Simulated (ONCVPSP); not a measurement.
**An ONCV potential for Br, from input to tests**

Task: generate the file, and judge it by its errors in other configurations, its logarithmic derivatives, its ghosts and its cutoff.

Program: ONCVPSP 4.0.1.1 (patched build). Reference atom: PBE, scalar-relativistic, spherical and spin-unpolarised. All values are calculated.

### Step 1. Settings

Typed settings, in words:

* element: bromine (Br, Z = 35)
* type: optimised norm-conserving Vanderbilt (ONCV)
* frozen core: [Ar] 3d10
* valence charge: 7
* reference configuration: 4s2 4p5
* partial waves: 4s: rc 1.30 bohr, ncon 4, nbas 8, qcut 4.2 1/bohr, local; 4p: rc 1.65 bohr, ncon 3, nbas 6, qcut 4.7 1/bohr, 2 projectors, debl 2.7 Ha; d scattering state at 0.2 Ha: rc 1.55 bohr, ncon 3, nbas 7, qcut 6.6 1/bohr, 2 projectors, debl 2.5 Ha
* local potential: the s channel
* core correction: Teter function, fcfact 6, rcfact 1.6

The outer shells as boxes (Hund's rule for the drawing; the calculation is spin-unpolarised):

```
[Ar] core
3d [↑↓][↑↓][↑↓][↑↓][↑↓]
4s [↑↓]
4p [↑↓][↑↓][↑ ]
```

An earlier all-electron run gives the scale for the radii.

All-electron outer shells of the reference configuration (PBE, scalar-relativistic, ld1.x):

```json
{"shell": "3p", "level (eV)": "-173.49", "outermost node (bohr)": "0.21", "outermost maximum (bohr)": "0.48"}
{"shell": "3d", "level (eV)": "-66.72", "outermost node (bohr)": "–", "outermost maximum (bohr)": "0.43"}
{"shell": "4s", "level (eV)": "-20.13", "outermost node (bohr)": "0.67", "outermost maximum (bohr)": "1.41"}
{"shell": "4p", "level (eV)": "-7.86", "outermost node (bohr)": "0.70", "outermost maximum (bohr)": "1.66"}
```

### Step 2. The generation run

Contents of Br.dat:

```
# ATOM AND REFERENCE CONFIGURATION
# atsym  z   nc   nv     iexc    psfile
  Br 35.00    6    2        4      upf
#
#   n    l    f
    1    0    2.00
    2    0    2.00
    2    1    6.00
    3    0    2.00
    3    1    6.00
    3    2   10.00
    4    0    2.00
    4    1    5.00
#
# PSEUDOPOTENTIAL AND OPTIMIZATION
# lmax
    2
#
#   l,   rc,      ep,       ncon, nbas, qcut
    0    1.30    0.00    4    8    4.20
    1    1.65    0.00    3    6    4.70
    2    1.55    0.20    3    7    6.60
#
# LOCAL POTENTIAL
# lloc, lpopt,  rc(5),   dvloc0
    0    5    1.30    0.00
#
# VANDERBILT-KLEINMAN-BYLANDER PROJECTORs
# l, nproj, debl
    0    0    3.80
    1    2    2.70
    2    2    2.50
#
# MODEL CORE CHARGE
# icmod, fcfact, rcfact
    3    6.00    1.60
#
# LOG DERIVATIVE ANALYSIS
# epsh1, epsh2, depsh
   -2.00    5.00    0.02
#
# OUTPUT GRID
# rlmax, drl
    6.00    0.01
#
# TEST CONFIGURATIONS
# ncnf
    4
# nvcnf
#   n    l    f
    2
    4    0    2.00
    4    1    4.00
#
    2
    4    0    2.00
    4    1    3.00
#
    2
    4    0    2.00
    4    1    2.00
#
    2
    4    0    1.00
    4    1    6.00
#
```

Run with:

```console
$ oncvpsp.x < Br.dat > Br.out
```

The output, Br.out (without the consistency checks and plot data):

```text
ONCVPSP  (Optimized Norm-Conservinng Vanderbilt PSeudopotential)
scalar-relativistic version 4.0.1.1, modified

#   n    l    f        energy (Ha)
    1    0    2.00    -4.8943222E+02
    2    0    2.00    -6.3690277E+01
    2    1    6.00    -5.6173473E+01
    3    0    2.00    -8.7490983E+00
    3    1    6.00    -6.3757134E+00
    3    2   10.00    -2.4518416E+00
    4    0    2.00    -7.3992800E-01
    4    1    5.00    -2.8883916E-01

Reference configufation results
  iterations    24
  all-electron total energy (Ha)   -2.60641272D+03

Begin loop to  construct optimized pseudo wave functions
and semi-local pseudopoentials for all angular momenta

Calculating optimized projector #   1

 for l=   0

    Fraction of norm inside rc  0.279369
    Optimizing pswf for qcut=   4.18 a_B^-1,  ecut=   8.75 Ha
    Residual kinetic energy error=  1.06D-02 Ha

    Energy error per electron        Cutoff
         Ha          eV             Ha
         0.01000     0.27211        8.94
         0.00100     0.02721       24.80
         0.00010     0.00272       78.96
         0.00001     0.00027       95.88

   Wellstate for l =  1  n =  6
     eigenvalue =   2.4112
     asymptotic potential =   2.9112
     half-point radius =  3.6194

Calculating optimized projector #   1

 for l=   1

    Fraction of norm inside rc  0.332883
    Optimizing pswf for qcut=   4.71 a_B^-1,  ecut=  11.10 Ha
    Residual kinetic energy error=  6.32D-04 Ha

    Energy error per electron        Cutoff
         Ha          eV             Ha
         0.01000     0.27211        3.49
         0.00100     0.02721       10.06
         0.00010     0.00272       34.82
         0.00001     0.00027       59.05

Calculating optimized projector #   2

 for l=   1

    Fraction of norm inside rc  0.103389
    Optimizing pswf for qcut=   4.71 a_B^-1,  ecut=  11.10 Ha
    Residual kinetic energy error=  2.38D-03 Ha

    Energy error per electron        Cutoff
         Ha          eV             Ha
         0.01000     0.27211        7.29
         0.00100     0.02721       13.04
         0.00010     0.00272       30.13
         0.00001     0.00027       48.90

   Wellstate for l =  2  n =  4
     eigenvalue =   0.2000
     asymptotic potential =   0.7000
     half-point radius =  6.7866

   Wellstate for l =  2  n =  5
     eigenvalue =   2.7000
     asymptotic potential =   3.2000
     half-point radius =  2.6892

Calculating optimized projector #   1

 for l=   2

    Fraction of norm inside rc  0.040093
    Optimizing pswf for qcut=   6.59 a_B^-1,  ecut=  21.71 Ha
    Residual kinetic energy error=  9.58D-05 Ha

    Energy error per electron        Cutoff
         Ha          eV             Ha
         0.01000     0.27211        4.25
         0.00100     0.02721       14.00
         0.00010     0.00272       21.70
         0.00001     0.00027       82.62

Calculating optimized projector #   2

 for l=   2

    Fraction of norm inside rc  0.242927
    Optimizing pswf for qcut=   6.59 a_B^-1,  ecut=  21.71 Ha
    Residual kinetic energy error=  6.73D-02 Ha

    Energy error per electron        Cutoff
         Ha          eV             Ha
         0.01000     0.27211       88.36
         0.00100     0.02721      137.89

Construct Vanderbilt / Kleinmman-Bylander projectors

B matrix Hermiticity error, ll=   1
   1   2   -1.7892E-04

  Orthonormal projector coefficients -7.3198E+00  1.5088E+00

B matrix Hermiticity error, ll=   2
   1   2    9.5317E-05

  Orthonormal projector coefficients -1.6317E+01  7.3704E+00

Model core correction analysis
  based on d2Exc/dn_idn_j

d2excae - all-electron derivatives

   -3.015719D-02   -2.413410D-02
   -2.413425D-02   -2.359309D-02

d2excps - pseudofunction derivatives with no core correction

   -3.604876D-02   -2.698975D-02
   -2.699123D-02   -2.477160D-02

rms 2nd derivative error    3.619963E-03

rmatch, rhocmatch    1.1410    2.2616

Teter function model core charge with specified parameters

d2excps - pseudofunction derivatives with core correction

   -2.363388D-02   -1.980094D-02
   -1.980084D-02   -2.048310D-02

rms 2nd derivative error    4.737625E-03

Pseudoatom total energy  -13.637742

Diagnostic tests using Vanderbilt-Kleinman-Bylander pseudopotentials
  1 or more projectors used as specified by nproj input data

   l    rcore       rmatch      e in        delta e   norm test  slope test

   0   1.3015089   1.3410256  -0.7399280  -0.0000054   1.0000016   0.9999681

   1   1.6533560   1.7035555  -0.2888392   0.0000290   1.0000531   1.0017973
   1   1.6533560   1.7035555   2.4111608   0.0000034   1.0002826   1.0002826

   2   1.5573513   1.6046358   0.2000000  -0.0004609   0.9997337   0.9997337
   2   1.5573513   1.6046358   2.7000000   0.0019430   0.9996282   0.9996282

 Testing for bound ghosts
   n   l    E NL Schr. Eq   E Basis Diag.   E Cutoff

   2   1       -0.288810       -0.278434     55.94

 Testing for highly-localized positive-energy ghosts
       l    <radius>/rc     E Basis Diag.   E Cutoff

       2        0.675775        3.999808    105.09  WARNING - GHOST(+)

Test configuration 0

   n   l     f        eae           eps        diff
   1   0  2.0000 -489.43222259
   2   0  2.0000  -63.69027665
   2   1  6.0000  -56.17347329
   3   0  2.0000   -8.74909825
   3   1  6.0000   -6.37571341
   3   2 10.0000   -2.45184156
   4   0  2.0000   -0.73992800   -0.73993339   -5.38D-06
   4   1  5.0000   -0.28883916   -0.28881016    2.90D-05

    Total energies and differences
      AE_ref= -2.60641272D+03  AE_tst= -2.60641272D+03  dif=  0.00D+00
      PS_ref= -1.36377415D+01  PS_tst= -1.36377415D+01  dif= -1.78D-14
      PSP excitation error=  1.78D-14

Test configuration 1

   n   l     f        eae           eps        diff
   1   0  2.0000 -489.85009186
   2   0  2.0000  -64.10483209
   2   1  6.0000  -56.58846601
   3   0  2.0000   -9.16127904
   3   1  6.0000   -6.78781641
   3   2 10.0000   -2.86339271
   4   0  2.0000   -1.11700682   -1.11812508   -1.12D-03
   4   1  4.0000   -0.64203818   -0.64302984   -9.92D-04

    Total energies and differences
      AE_ref= -2.60641272D+03  AE_tst= -2.60595137D+03  dif=  4.61D-01
      PS_ref= -1.36377415D+01  PS_tst= -1.31759466D+01  dif=  4.62D-01
      PSP excitation error= -4.42D-04

Test configuration 2

   n   l     f        eae           eps        diff
   1   0  2.0000 -490.33541981
   2   0  2.0000  -64.58373501
   2   1  6.0000  -57.06818863
   3   0  2.0000   -9.63552652
   3   1  6.0000   -7.26187731
   3   2 10.0000   -3.33636511
   4   0  2.0000   -1.53753508   -1.54181934   -4.28D-03
   4   1  3.0000   -1.03727758   -1.04132844   -4.05D-03

    Total energies and differences
      AE_ref= -2.60641272D+03  AE_tst= -2.60511493D+03  dif=  1.30D+00
      PS_ref= -1.36377415D+01  PS_tst= -1.23370673D+01  dif=  1.30D+00
      PSP excitation error= -2.88D-03

Test configuration 3

   n   l     f        eae           eps        diff
   1   0  2.0000 -490.87923066
   2   0  2.0000  -65.11756358
   2   1  6.0000  -57.60327114
   3   0  2.0000  -10.16203841
   3   1  6.0000   -7.78806765
   3   2 10.0000   -3.86086265
   4   0  2.0000   -1.99197313   -2.00263004   -1.07D-02
   4   1  2.0000   -1.46583636   -1.47626861   -1.04D-02

    Total energies and differences
      AE_ref= -2.60641272D+03  AE_tst= -2.60386608D+03  dif=  2.55D+00
      PS_ref= -1.36377415D+01  PS_tst= -1.10811017D+01  dif=  2.56D+00
      PSP excitation error= -1.00D-02

Test configuration 4

   n   l     f        eae           eps        diff
   1   0  2.0000 -489.49122929
   2   0  2.0000  -63.74796719
   2   1  6.0000  -56.23087928
   3   0  2.0000   -8.80735114
   3   1  6.0000   -6.43365173
   3   2 10.0000   -2.50868656
   4   0  1.0000   -0.76899716   -0.76951346   -5.16D-04
   4   1  6.0000   -0.31084239   -0.31088381   -4.14D-05

    Total energies and differences
      AE_ref= -2.60641272D+03  AE_tst= -2.60595809D+03  dif=  4.55D-01
      PS_ref= -1.36377415D+01  PS_tst= -1.31828209D+01  dif=  4.55D-01
      PSP excitation error= -2.85D-04
```

Run time: 2 s. Hardware: 1 thread of Intel Xeon 6975P-C, shared host.

Partial waves on a coarse radial grid (AE all-electron, PS pseudo):

| r (bohr) | 4p AE | 4p PS |
| --- | --- | --- |
| 0.082 | 0.2003 | 0.0037 |
| 0.165 | 0.1005 | 0.0152 |
| 0.248 | -0.1310 | 0.0346 |
| 0.330 | -0.2900 | 0.0614 |
| 0.413 | -0.3374 | 0.0961 |
| 0.495 | -0.2947 | 0.1372 |
| 0.578 | -0.1953 | 0.1849 |
| 0.660 | -0.0699 | 0.2367 |
| 0.742 | 0.0630 | 0.2917 |
| 0.825 | 0.1930 | 0.3494 |
| 0.908 | 0.3116 | 0.4079 |
| 0.990 | 0.4143 | 0.4654 |
| 1.072 | 0.5015 | 0.5215 |
| 1.155 | 0.5742 | 0.5756 |
| 1.238 | 0.6323 | 0.6254 |
| 1.320 | 0.6764 | 0.6683 |
| 1.402 | 0.7088 | 0.7031 |
| 1.485 | 0.7309 | 0.7284 |
| 1.568 | 0.7437 | 0.7433 |
| 1.650 | 0.7486 | 0.7486 |
| 1.733 | 0.7470 | 0.7470 |
| 1.815 | 0.7400 | 0.7399 |
| 1.898 | 0.7283 | 0.7283 |
| 1.980 | 0.7133 | 0.7133 |
| 2.062 | 0.6955 | 0.6955 |
| 2.145 | 0.6753 | 0.6753 |

Densities times 4π (e/bohr³); a dash where the program caps the true core:

| r (bohr) | pseudo valence | true core | model core |
| --- | --- | --- | --- |
| 0.082 | 0.1126 | – | 13.48 |
| 0.248 | 0.2265 | – | 12.8 |
| 0.413 | 0.4925 | – | 11.53 |
| 0.578 | 0.8903 | – | 9.854 |
| 0.742 | 1.332 | – | 7.98 |
| 0.908 | 1.77 | 10.45 | 6.084 |
| 1.072 | 2.095 | 3.54 | 4.382 |
| 1.238 | 2.183 | 1.22 | 2.944 |
| 1.402 | 2.028 | 0.4423 | 1.852 |
| 1.568 | 1.715 | 0.1638 | 1.069 |
| 1.733 | 1.355 | 0.06285 | 0.5648 |
| 1.898 | 1.031 | 0.0247 | 0.2676 |
| 2.062 | 0.7682 | 0.009953 | 0.1112 |

### Step 3. The configuration tests of the same run

Excitation and ionisation energies from 4s2 4p5, with the error of the potential.

| valence configuration | charge | ΔE all-electron (eV) | error AE − PS (meV) |
| --- | --- | --- | --- |
| 4s2 4p4 | +1 | 12.554 | -12 |
| 4s2 4p3 | +2 | 35.315 | -78 |
| 4s2 4p2 | +3 | 69.298 | -272 |
| 4s1 4p6 | 0 | 12.371 | -7.8 |

### Step 4. Does it scatter like the atom?

Taken from the files of the generation run. The phase is arctan(r·R′/R) of the radial function R, unwrapped, with energies in Ha. A pole is an energy at which the radial function vanishes at the test radius. The pseudo phase is shifted by a multiple of π to meet the all-electron one at the reference energy. Levels narrower than the energy grid can be missing from the poles. The last column is the largest difference on the grid between −0.5 and +0.5 Ha.

```tsv
channel	radius (bohr)	reference (Ha)	poles AE	poles PS	window around the reference with phases within 0.05 rad (Ha)	largest difference near zero (rad)
s	1.32	-0.74	4.80	3.79	below 3.8	0.008
p	1.67	-0.29	2.30	2.30	below 4.7	0.000
d	1.58	0.20	4.59	3.73	-1.6 to 3.7	0.007
```

Phases (rad) along the scan:

| E (Ha) | s AE | s PS | p AE | p PS |
| --- | --- | --- | --- | --- |
| -1.98 | 0.432 | 0.414 | 0.953 | 0.950 |
| -1.62 | 0.165 | 0.153 | 0.792 | 0.789 |
| -1.26 | -0.149 | -0.154 | 0.518 | 0.515 |
| -0.90 | -0.459 | -0.459 | 0.064 | 0.062 |
| -0.54 | -0.716 | -0.716 | -0.486 | -0.486 |
| -0.18 | -0.909 | -0.912 | -0.892 | -0.892 |
| 0.18 | -1.050 | -1.057 | -1.132 | -1.132 |
| 0.54 | -1.155 | -1.165 | -1.278 | -1.278 |
| 0.90 | -1.235 | -1.248 | -1.373 | -1.374 |
| 1.26 | -1.297 | -1.313 | -1.442 | -1.442 |
| 1.62 | -1.346 | -1.367 | -1.494 | -1.495 |
| 1.98 | -1.387 | -1.411 | -1.538 | -1.538 |
| 2.34 | -1.421 | -1.449 | -1.575 | -1.575 |
| 2.70 | -1.451 | -1.483 | -1.609 | -1.609 |
| 3.06 | -1.476 | -1.514 | -1.643 | -1.643 |
| 3.42 | -1.499 | -1.542 | -1.678 | -1.679 |
| 3.78 | -1.520 | -1.570 | -1.716 | -1.720 |
| 4.14 | -1.539 | -1.598 | -1.761 | -1.771 |
| 4.50 | -1.557 | -1.627 | -1.818 | -1.843 |
| 4.86 | -1.573 | -1.657 | -1.896 | -1.965 |

### Step 5. Convergence and ghost test

Read off the output, the cutoffs (Ha) at which the residual kinetic energy of the hardest occupied pseudo-wave falls to 1 and 0.1 mHa per electron: 25 Ha and 79 Ha.

The program's own ghost test: no bound ghost flagged; GHOST(+) flagged for d at 108.8 eV.

Cutoff (Ha) at which the first wave of each channel reaches a given error (Ha per electron):

| error | s | p | d |
| --- | --- | --- | --- |
| 1.0e-02 | 8.9 | 3.5 | 4.2 |
| 3.2e-03 | 15.3 | 6.5 | 8.4 |
| 1.0e-03 | 24.8 | 10.1 | 14.0 |
| 3.2e-04 | 47.7 | 16.8 | 17.9 |
| 1.0e-04 | 79.0 | 34.8 | 21.7 |
| 3.2e-05 | 88.6 | 41.7 | 61.1 |
| 1.0e-05 | 95.9 | 59.0 | 82.6 |

### Step 6. What came out

| quantity | value |
| --- | --- |
| cutoffs for 1 and 0.1 mHa per electron, occupied waves | 25 Ha and 79 Ha |
| bound ghosts | none found |
| GHOST(+) flags | d at 109 eV |
| largest test error (AE − PS) | -272 meV, for 4s2 4p2 |
| largest phase difference near zero energy, channels read | 0.008 rad |
| rms error of d²Exc/dn², without and with the model core | 3.62 and 4.74 mHa |

**Reading.** By total energies transferability is poor: the largest error is 272 meV on 69.3 eV, for 4s2 4p2. That test lies far up in energy; among those under 40 eV, nearer to bonding, the largest error is 78 meV. It counts as of middling hardness, with 25 Ha needed at the looser tolerance. The tighter tolerance needs 79 Ha, and converged work needs a cutoff nearer that. At the looser tolerance the 4s wave is the slowest; 4p needs 10 Ha. No bound ghost shows below the valence levels. Near zero energy the phases of the channels with partial waves agree within 0.008 rad. The program also flags highly localised states, GHOST(+) (d). These are tests on the free atom; a crystal test is still owed.
